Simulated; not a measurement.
# Ytterbium, beta-Sn type under BLYP: ground state and equation of state

The plan for ytterbium in the beta-Sn type structure: relax it, solve it on a dense k-mesh, then scale the cell to 7 volumes from 88 to 112 % of the relaxed one and try a fit of the equation of state. Spin polarisation is left out. The k-meshes are 10×10×7 for the relaxation; 16×16×9 for the dense run; 11×11×6 for the volumes.

Method: DFT BLYP, plane waves (420 eV) with PAW, scalar-relativistic; PAW files made under PBE, frozen cores solved again for the functional.

**1. Starting point**

Symmetry: I4_1/amd, No. 141, tetragonal system. Conventional cell: a = 6.822 Å, b = 6.822 Å, c = 3.725 Å, α = 90.00°, β = 90.00°, γ = 90.00°. Around Yb (site symmetry -4m2) lie 6 Yb at 3.54 to 3.73 Å.

Structure file:

```cif
data_structure
_symmetry_space_group_name_H-M 'P 1'
_symmetry_Int_Tables_number 1
_cell_length_a 5.1712
_cell_length_b 5.1712
_cell_length_c 5.1712
_cell_angle_alpha 97.454
_cell_angle_beta 97.454
_cell_angle_gamma 137.779
_cell_volume 86.69
loop_
_atom_site_label
_atom_site_type_symbol
_atom_site_fract_x
_atom_site_fract_y
_atom_site_fract_z
_atom_site_occupancy
Yb1 Yb 0.00000 0.00000 0.00000 1
Yb2 Yb 0.75000 0.25000 0.50000 1
```

**2. Geometry optimisation**

The input, input.yaml:

```yaml
crystal:
  lattice:
    - [-3.4112000727, 3.4112000727, 1.8625152397]
    - [3.4112000727, -3.4112000727, 1.8625152397]
    - [3.4112000727, 3.4112000727, -1.8625152397]
  atoms:
    - { symbol: Yb, position: [0.0, 0.0, 0.0] }
    - { symbol: Yb, position: [0.75, 0.25, 0.5] }
hamiltonian:
  xc: blyp
  pseudopotentials:
    kind: paw
    paw:
      Yb: "pseudopotentials/Yb.paw"
basis:
  ecutwfc: 420
  fft_grid_basis: typed
kpoints:
  mp_grid: { grid: [10, 10, 7], shift: [0, 0, 0] }
magnetization:
  spin_polarized: false
scf:
  occupations: { method: fermi_dirac, width: 0.1 }
relax:
  max_steps: 60
  f_tol: 0.01
  cell: {}
output:
  write_density: true
  write_potential: true
  elf: true
  volumetric_format: npy
```

Output:

```text
Warning: crystal.symmetry: narrowed to the stabiliser of the k-point mesh — unitary ops 16 → 4; excluded 12 operations that carry a point of the 10×10×7 mesh (shift [0, 0, 0]) off the mesh (the run samples exactly the mesh kpoints.mp_grid names, as under crystal.symmetry.detect: false, and its converged state has the mesh's symmetry, not the crystal's; ε∞, the Born charges and the force constants of a linear response (`dielectric:` by the response, `phonons.method: dfpt`) are averaged over those of the crystal's operations that the state keeps within a tolerance, where `mesh_tensors`, `unaveraged_element` or `gamma_mean_max_change_ev_ang2` stands beside them; a row that `dielectric.field_direction` solves alone is averaged likewise, with nothing beside; a Γ-centred mesh of equal divisions is mapped onto itself by every operation and keeps the whole group, as does a half-shifted one under kpoints.further_shifts: images)
Warning: RAYON_NUM_THREADS=2 ignored (pool sized by the plan → 2); use --threads N
band count auto-derived: 30 (N_el = 48.0; filled up to band 24; 29 by the electrons, moments and atoms)
Engine: dft, x86_64-unknown-linux-gnu
Pseudopotentials: kind: paw
Pseudopotential: Yb, paw, valence charge 24, recommended cutoff 420 eV (normal), <dir>
Functional definition: BLYP
  parameter beta = 0.0042
  parameter a = 0.04918
  parameter b = 0.132
  parameter c = 0.2533
  parameter d = 0.349
  exchange = b88_x(beta = beta)
  correlation = lyp_c(a = a, b = b, c = c, d = d)
Crystal: 2 atoms, lattice volume = 86.691 Å³
Basis set: ecut = 420 eV, 1715 PW (Γ), exchange–correlation on 72×72×72 points (8 copies of the dense FFT grid, shifted against one another)
Bands: 30, of which v1, the nominal top of the filled ones, is band 24 counted from 1 (23 counted from 0)
Symmetry: 4 space group operations
k-points: 196 of 700
Non-local potential: Yb, projectors of the file, l = 0: 3, l = 1: 2, l = 2: 2, l = 3: 3
PAW form: soft (Blöchl's): semilocal exchange-correlation on the pseudo side does not see the compensation charge
PAW frozen core: Yb, regenerated for the run's functional, and the local potential with it (the file was generated under x = pbe(κ = 0.804, μ = 0.2195149727645171), c = pbe(β = 0.06672455060314922))
PAW one-centre angular grid: Yb, 590 points (default); XC on 64 Gauss nodes
Initial density: superposition of atomic densities (neutral atoms: chi_scale 0, normalization atom), corrected by the library's trained network
Initial wavefunctions: pseudopotential atomic-orbital guess
Functional: x = b88, c = lyp
SCF iter   1: F=—  HF=-27636.079295 eV  |F-HF|=—  |Δ(HF+E_count)|=         —  Δρ=5.17e-3  dr2=3.55e-2  ethr=1.77e-3  ⟨swp⟩=6.1  Hψ=24003  notcnv=0
preconditioner: auto → Kerker (q_TF=auto, 2.472 Å⁻¹)  [metal: Δε(μ)=0.003 eV  Ē_g=8.937 eV  σ=0.100 eV  W_gap=0.01  n_scr=16 (ndim 8)  ℏωp=26.5 eV  f_vac=0.000  D(μ)=4.30/eV (n_scr^D=44)]
SCF iter   2: F=—  HF=-27636.066452 eV  |F-HF|=—  |Δ(HF+E_count)|=   1.28e-2  Δρ=3.74e-3  dr2=2.19e-2  ethr=7.40e-5  ⟨swp⟩=1.7  Hψ=10294  notcnv=0
SCF iter   3: F=—  HF=-27636.062515 eV  |F-HF|=—  |Δ(HF+E_count)|=   3.94e-3  Δρ=2.46e-3  dr2=9.78e-3  ethr=4.55e-5  ⟨swp⟩=1.4  Hψ=6998  notcnv=0
SCF iter   4: F=—  HF=-27636.063671 eV  |F-HF|=—  |Δ(HF+E_count)|=   1.16e-3  Δρ=1.04e-3  dr2=6.11e-4  ethr=2.04e-5  ⟨swp⟩=2.3  Hψ=9695  notcnv=0
SCF iter   5: F=—  HF=-27636.063016 eV  |F-HF|=—  |Δ(HF+E_count)|=   6.55e-4  Δρ=5.26e-4  dr2=1.83e-4  ethr=1.27e-6  ⟨swp⟩=2.0  Hψ=10669  notcnv=0
SCF iter   6: F=—  HF=-27636.063040 eV  |F-HF|=—  |Δ(HF+E_count)|=   2.39e-5  Δρ=1.55e-4  dr2=3.25e-5  ethr=3.81e-7  ⟨swp⟩=2.0  Hψ=9264  notcnv=0
SCF iter   7: F=—  HF=-27636.063063 eV  |F-HF|=—  |Δ(HF+E_count)|=   2.31e-5  Δρ=5.70e-5  dr2=2.84e-6  ethr=6.78e-8  ⟨swp⟩=2.0  Hψ=9480  notcnv=0
SCF iter   8: F=—  HF=-27636.063068 eV  |F-HF|=—  |Δ(HF+E_count)|=   4.82e-6  Δρ=1.71e-5  dr2=2.47e-7  ethr=5.92e-9  ⟨swp⟩=2.0  Hψ=10275  notcnv=0
SCF iter   9: F=-27636.063068 eV  HF=-27636.063068 eV  |F-HF|=6.61e-9  |Δ(HF+E_count)|=   1.51e-7  Δρ=6.12e-6  dr2=3.97e-8  ethr=2.08e-10  ⟨swp⟩=10.8  Hψ=51264  notcnv=0
SCF 1 converged in 9 iterations: F = -27636.063068 eV  dr2 = 3.97e-8
relax step   1: F+E_penalty+E_count = -27636.06306800 eV  Δ(F+E_penalty+E_count) = +0.000e0 eV  max|allowed force component| = 2.159e-4 eV/Å  Δτ_max = 0.0000 Å  P = -0.927 GPa  Ω = 86.691 Å³  (9 SCF iters, dr2 threshold 1.00e-7 eV, accepted)
[... from here on, the SCF cycles and remarks between the steps are left out ...]
relax step   2: F+E_penalty+E_count = -27636.08081780 eV  Δ(F+E_penalty+E_count) = -1.775e-2 eV  max|allowed force component| = 3.584e-5 eV/Å  Δτ_max = 0.0000 Å  P = -0.751 GPa  Ω = 84.331 Å³  energy of the carried Pulay correction = +8.331e-4 eV  (8 SCF iters, dr2 threshold 2.00e-7 eV, accepted)
relax step   3: F+E_penalty+E_count = -27636.10202415 eV  Δ(F+E_penalty+E_count) = -2.121e-2 eV  max|allowed force component| = 1.688e-3 eV/Å  Δτ_max = 0.0004 Å  P = +0.121 GPa  Ω = 76.894 Å³  energy of the carried Pulay correction = +3.734e-3 eV  (9 SCF iters, dr2 threshold 2.00e-7 eV, accepted)
relax step   4: F+E_penalty+E_count = -27636.10368793 eV  Δ(F+E_penalty+E_count) = -1.664e-3 eV  max|allowed force component| = 6.932e-4 eV/Å  Δτ_max = 0.0015 Å  P = +0.096 GPa  Ω = 76.792 Å³  energy of the carried Pulay correction = +3.778e-3 eV  (6 SCF iters, dr2 threshold 2.00e-7 eV, accepted)
relax step   5: F+E_penalty+E_count = -27636.10842243 eV  Δ(F+E_penalty+E_count) = -4.734e-3 eV  max|allowed force component| = 3.698e-2 eV/Å  Δτ_max = 0.0158 Å  P = -0.218 GPa  Ω = 79.094 Å³  energy of the carried Pulay correction = +2.829e-3 eV  (9 SCF iters, dr2 threshold 1.56e-7 eV, accepted)
relax step   6: F+E_penalty+E_count = -27636.14084053 eV  Δ(F+E_penalty+E_count) = -3.242e-2 eV  max|allowed force component| = 5.317e-2 eV/Å  Δτ_max = 0.0232 Å  P = +0.135 GPa  Ω = 76.227 Å³  energy of the carried Pulay correction = +4.019e-3 eV  (9 SCF iters, dr2 threshold 2.00e-7 eV, accepted)
relax step   7: F+E_penalty+E_count = -27636.21509601 eV  Δ(F+E_penalty+E_count) = -7.426e-2 eV  max|allowed force component| = 9.050e-2 eV/Å  Δτ_max = 0.0580 Å  P = +0.248 GPa  Ω = 75.376 Å³  energy of the carried Pulay correction = +4.387e-3 eV  (9 SCF iters, dr2 threshold 2.00e-7 eV, accepted)
relax step   8: F+E_penalty+E_count = -27636.32133383 eV  Δ(F+E_penalty+E_count) = -1.062e-1 eV  max|allowed force component| = 1.406e-2 eV/Å  Δτ_max = 0.0286 Å  P = +0.455 GPa  Ω = 74.018 Å³  energy of the carried Pulay correction = +4.988e-3 eV  (9 SCF iters, dr2 threshold 2.00e-7 eV, accepted)
relax step   9: F+E_penalty+E_count = -27636.45206546 eV  Δ(F+E_penalty+E_count) = -1.307e-1 eV  max|allowed force component| = 4.813e-3 eV/Å  Δτ_max = 0.0152 Å  P = +0.520 GPa  Ω = 73.193 Å³  energy of the carried Pulay correction = +5.362e-3 eV  (8 SCF iters, dr2 threshold 2.00e-7 eV, accepted)
relax step  10: F+E_penalty+E_count = -27636.55467464 eV  Δ(F+E_penalty+E_count) = -1.026e-1 eV  max|allowed force component| = 1.789e-2 eV/Å  Δτ_max = 0.0011 Å  P = +0.477 GPa  Ω = 72.353 Å³  energy of the carried Pulay correction = +5.749e-3 eV  (8 SCF iters, dr2 threshold 2.00e-7 eV, accepted)
relax step  11: F+E_penalty+E_count = -27636.60382010 eV  Δ(F+E_penalty+E_count) = -4.915e-2 eV  max|allowed force component| = 1.653e-2 eV/Å  Δτ_max = 0.0544 Å  P = +0.151 GPa  Ω = 72.392 Å³  energy of the carried Pulay correction = +5.731e-3 eV  (8 SCF iters, dr2 threshold 2.00e-7 eV, accepted)
relax step  12: F+E_penalty+E_count = -27636.61979008 eV  Δ(F+E_penalty+E_count) = -1.597e-2 eV  max|allowed force component| = 1.019e-2 eV/Å  Δτ_max = 0.1042 Å  P = -0.120 GPa  Ω = 72.138 Å³  energy of the carried Pulay correction = +5.849e-3 eV  (8 SCF iters, dr2 threshold 2.00e-7 eV, accepted)
relax step  13: F+E_penalty+E_count = -27636.62279261 eV  Δ(F+E_penalty+E_count) = -3.003e-3 eV  max|allowed force component| = 1.644e-3 eV/Å  Δτ_max = 0.0523 Å  P = +0.191 GPa  Ω = 70.884 Å³  energy of the carried Pulay correction = +6.446e-3 eV  (9 SCF iters, dr2 threshold 2.00e-7 eV, accepted)
relax step  14: F+E_penalty+E_count = -27636.62304188 eV  Δ(F+E_penalty+E_count) = -2.493e-4 eV  max|allowed force component| = 2.748e-4 eV/Å  Δτ_max = 0.0063 Å  P = +0.003 GPa  Ω = 71.343 Å³  energy of the carried Pulay correction = +6.226e-3 eV  (7 SCF iters, dr2 threshold 2.00e-7 eV, accepted)
relax step  15: F+E_penalty+E_count = -27636.66563206 eV  Δ(F+E_penalty+E_count) = -4.259e-2 eV  max|allowed force component| = 4.656e-5 eV/Å  Δτ_max = 0.0000 Å  P = +0.753 GPa  Ω = 71.343 Å³  stress off target by 2.25e0 GPa  SCF on the basis re-selected at this cell (its energy is not comparable with the rows above)  (10 SCF iters)
relax step  16: F+E_penalty+E_count = -27636.69327309 eV  Δ(F+E_penalty+E_count) = -2.764e-2 eV  max|allowed force component| = 3.290e-3 eV/Å  Δτ_max = 0.0574 Å  P = +0.361 GPa  Ω = 72.788 Å³  energy of the carried Pulay correction = -4.830e-4 eV  (9 SCF iters, dr2 threshold 2.00e-7 eV, accepted)
relax step  17: F+E_penalty+E_count = -27636.70625857 eV  Δ(F+E_penalty+E_count) = -1.299e-2 eV  max|allowed force component| = 6.698e-3 eV/Å  Δτ_max = 0.0508 Å  P = +0.231 GPa  Ω = 73.309 Å³  energy of the carried Pulay correction = -6.544e-4 eV  (7 SCF iters, dr2 threshold 2.00e-7 eV, accepted)
relax step  18: F+E_penalty+E_count = -27636.70759023 eV  Δ(F+E_penalty+E_count) = -1.332e-3 eV  max|allowed force component| = 2.092e-3 eV/Å  Δτ_max = 0.0241 Å  P = +0.024 GPa  Ω = 74.206 Å³  energy of the carried Pulay correction = -9.421e-4 eV  (8 SCF iters, dr2 threshold 2.00e-7 eV, accepted)
relax step  19: F+E_penalty+E_count = -27636.70763611 eV  Δ(F+E_penalty+E_count) = -4.588e-5 eV  max|allowed force component| = 7.601e-4 eV/Å  Δτ_max = 0.0076 Å  P = +0.003 GPa  Ω = 74.295 Å³  energy of the carried Pulay correction = -9.706e-4 eV  (7 SCF iters, dr2 threshold 1.46e-8 eV, accepted)
relax step  20: F+E_penalty+E_count = -27636.70884130 eV  Δ(F+E_penalty+E_count) = -1.205e-3 eV  max|allowed force component| = 7.585e-4 eV/Å  Δτ_max = 0.0000 Å  P = +0.011 GPa  Ω = 74.295 Å³  stress off target by 3.11e-2 GPa  SCF on the basis re-selected at this cell (its energy is not comparable with the rows above)  (8 SCF iters)
basis re-selected at this cell: Δ(F+E_penalty+E_count) = -1.205e-3 eV, ΔP = +0.008 GPa vs the last step (what re-selecting the basis moved, of the pressure what is left beyond the Pulay correction that the steps carried, after the strain that the cell walked since its last selection, with what the two solves' SCF thresholds leave and, on support functions, any second-order correction that the steps lacked; it is no measure of the basis error at this ecutwfc). The dense FFT grid was sized anew with the basis: this SCF ran on 27×27×45 points, the steps before it on 27×27×40, so part of this shift can come from that change (see relax.cell in the input reference). This SCF's stress stands 3.11e-2 GPa from its target on what of the cell is left free (relax.cell.stress_tol is 5.00e-2 GPa) and its largest allowed force component is 7.59e-4 eV/Å (relax.f_tol is 1.00e-2 eV/Å): within both
SCF converged after 8 iterations
Free energy (F): -27636.708841 eV
Harris-Foulkes:  -27636.708841 eV  (|F-HF|=1.46e-11)
Internal energy: -27636.540546 eV  (E = F + TS)
E sigma→0 (E₀):  -27636.624694 eV
Entropy (-TS):   -0.168295 eV (-84.148 meV/atom)
Fermi energy:    10.724090 eV
--- Per-component energies (eV) ---
  E_band       = -4.974716
  E_kinetic    = 706.686456
  E_local      = -12703.293709  (includes V_loc(G=0)·N_el)
  E_nonlocal   = 1093.036989
  E_hartree    = 5527.439140
  E_xc         = -320.305256
  E_vxc        = -398.291230  (∫ρ·V_xc dr)
  E_paw        = -14760.765318  (= ΣΔE_a)
  E_vpaw       = 242.008376  (= ΣTr[D̂ρ^β])
  E_aug_tail   = 0.000005  (compensation charges beyond the density's cutoff)
  E_ewald      = -7179.371329
  E_core_change = 0.032475  (= ΣΔE_core)
  E_smearing   = -0.168295  (= −TS)
  E_closure    = 0.000000  (closes the sum)
  Σ components = -27636.708841   (vs F -27636.708841, Δ=0.00e0)
--- Forces (eV/Å), atoms counted from 1 ---
  atom   1  Yb    -0.00075851     0.00075851     0.00000000
  atom   2  Yb     0.00075851    -0.00075851     0.00000000
  max |Σ_I F_I| component: 2.17e-19 eV/Å
--- Stress (GPa, compression-positive) ---
        0.008866       0.012313       0.008721
        0.012313       0.008866       0.008721
        0.008721       0.008721       0.015707
  P = ⅓ Tr σ = 0.0111 GPa (0.111 kbar)
--- Band table (eV; the first three rows and the last of 196) ---
  k-point 0: bands = ["-41.0891", "-41.0752", "-13.6388", "-13.3811", "-13.3798", "-13.3395", "-13.3393", "-13.3379", "5.6567", "8.8481", "10.1126", "10.1258", "10.1348", "10.1602", "10.1797", "10.1806", "10.1877", "10.1886", "10.2016", "10.2016", "10.2355", "10.2359", "10.2536", "10.2569", "11.1363", "13.3274", "13.3458", "13.3775", "13.8907", "13.9061"]
[... 3 lines left out ...]
--- Relaxed structure (18 steps of the walk, 18 accepted, 2 SCFs on fresh bases) ---
  F+E_penalty+E_count = -27636.70884130 eV   max|allowed force component| = 7.585e-4 eV/Å   (the final SCF, on the basis selected at the relaxed cell)
  cell:  # Å, volume = 74.2950 Å³
    - [-2.071764712372303, 2.5135086933918154, 1.8418440601792854]
    - [2.5135086933918154, -2.071764712372303, 1.8418440601792854]
    - [4.274721771917375, 4.274721771917375, -1.0327891498896569]
  atoms:
    - { symbol: Yb, position: [0.04109530001073172, -0.04109530001073172, 1.7833645952072637e-34] }
    - { symbol: Yb, position: [0.7089046999892683, 0.29109530001073164, 0.5000000000000001] }
```

Wall time 3.1 min (2 threads of Intel Xeon 6975P-C (Granite Rapids), shared host); peak memory 0.73 GiB.

Step by step:

```csv
step,energy change (meV/atom),largest force (eV/Å),pressure (GPa),volume (Å³/atom)
1,0.00,0.0002,-0.93,43.346
2,-8.87,0.0000,-0.75,42.165
3,-19.48,0.0017,0.12,38.447
4,-20.31,0.0007,0.10,38.396
5,-22.68,0.0370,-0.22,39.547
6,-38.89,0.0532,0.13,38.114
7,-76.01,0.0905,0.25,37.688
8,-129.13,0.0141,0.45,37.009
9,-194.50,0.0048,0.52,36.596
10,-245.80,0.0179,0.48,36.177
11,-270.38,0.0165,0.15,36.196
12,-278.36,0.0102,-0.12,36.069
13,-279.86,0.0016,0.19,35.442
14,-279.99,0.0003,0.00,35.671
15,-301.28,0.0000,0.75,35.671
16,-315.10,0.0033,0.36,36.394
17,-321.60,0.0067,0.23,36.655
18,-322.26,0.0021,0.02,37.103
19,-322.28,0.0008,0.00,37.148
20,-322.89,0.0008,0.01,37.148
```

Steps that repeat a cell are solved on a basis chosen anew, so their changes of energy are no gain of the relaxation.

Changes in the cell that was computed:

|  | before | after | change |
| --- | --- | --- | --- |
| a (Å) | 5.171 | 3.742 | -27.6 % |
| b (Å) | 5.171 | 3.742 | -27.6 % |
| c (Å) | 5.171 | 6.133 | +18.6 % |
| α (°) | 97.45 | 90.03 | -7.6 % |
| β (°) | 97.45 | 90.03 | -7.6 % |
| γ (°) | 137.78 | 120.10 | -12.8 % |
| volume (Å³/atom) | 43.346 | 37.148 | -14.3 % |
| shortest distance (Å) | 3.536 | 3.736 | +5.7 % |
| space group (spins left aside) | I4_1/amd | C2/c | changed |

**3. Dense single point**

The input, input.yaml:

```yaml
crystal:
  lattice:
    - [-2.0717647124, 2.5135086934, 1.8418440602]
    - [2.5135086934, -2.0717647124, 1.8418440602]
    - [4.2747217719, 4.2747217719, -1.0327891499]
  atoms:
    - { symbol: Yb, position: [0.0410953, 0.9589047, 0.0] }
    - { symbol: Yb, position: [0.7089047, 0.2910953, 0.5] }
hamiltonian:
  xc: blyp
  pseudopotentials:
    kind: paw
    paw:
      Yb: "pseudopotentials/Yb.paw"
basis:
  ecutwfc: 420
  fft_grid_basis: typed
kpoints:
  mp_grid: { grid: [16, 16, 9], shift: [0, 0, 0] }
magnetization:
  spin_polarized: false
scf:
  occupations: { method: fermi_dirac, width: 0.1 }
```

Output, cut to the lines that bear on the results:

```text
Warning: RAYON_NUM_THREADS=2 ignored (pool sized by the plan → 2); use --threads N
band count auto-derived: 30 (N_el = 48.0; filled up to band 24; 29 by the electrons, moments and atoms)
[...]
[... 3 set-up lines as earlier in the session ...]
[...]
Crystal: 2 atoms, lattice volume = 74.295 Å³
Basis set: ecut = 420 eV, 1449 PW (Γ), exchange–correlation on 54×54×90 points (8 copies of the dense FFT grid, shifted against one another)
Bands: 30, of which v1, the nominal top of the filled ones, is band 24 counted from 1 (23 counted from 0)
[... 1 set-up line as earlier in the session ...]
Space group: C2/c (ITA 15), of the structure as read, at distance tolerance 4.2e-5 Å
k-points: 617 of 2304
[...]
SCF iter   1: F=—  HF=-27636.719899 eV  |F-HF|=—  |Δ(HF+E_count)|=         —  Δρ=3.67e-3  dr2=7.74e-3  ethr=1.77e-3  ⟨swp⟩=6.1  Hψ=68878  notcnv=0
[...]
SCF iter   7: F=-27636.708884 eV  HF=-27636.708884 eV  |F-HF|=5.38e-8  |Δ(HF+E_count)|=   3.32e-7  Δρ=1.09e-5  dr2=7.85e-8  ethr=2.08e-10  ⟨swp⟩=4.6  Hψ=65417  notcnv=0
[...]
SCF converged after 7 iterations
Free energy (F): -27636.708884 eV
[...]
E sigma→0 (E₀):  -27636.625083 eV
Entropy (-TS):   -0.167601 eV (-83.801 meV/atom)
Fermi energy:    10.722523 eV
[...]
```

Wall time 16 s (2 threads of Intel Xeon 6975P-C (Granite Rapids), shared host); peak memory 1.1 GiB.

(Continued in part 2 of 2.)
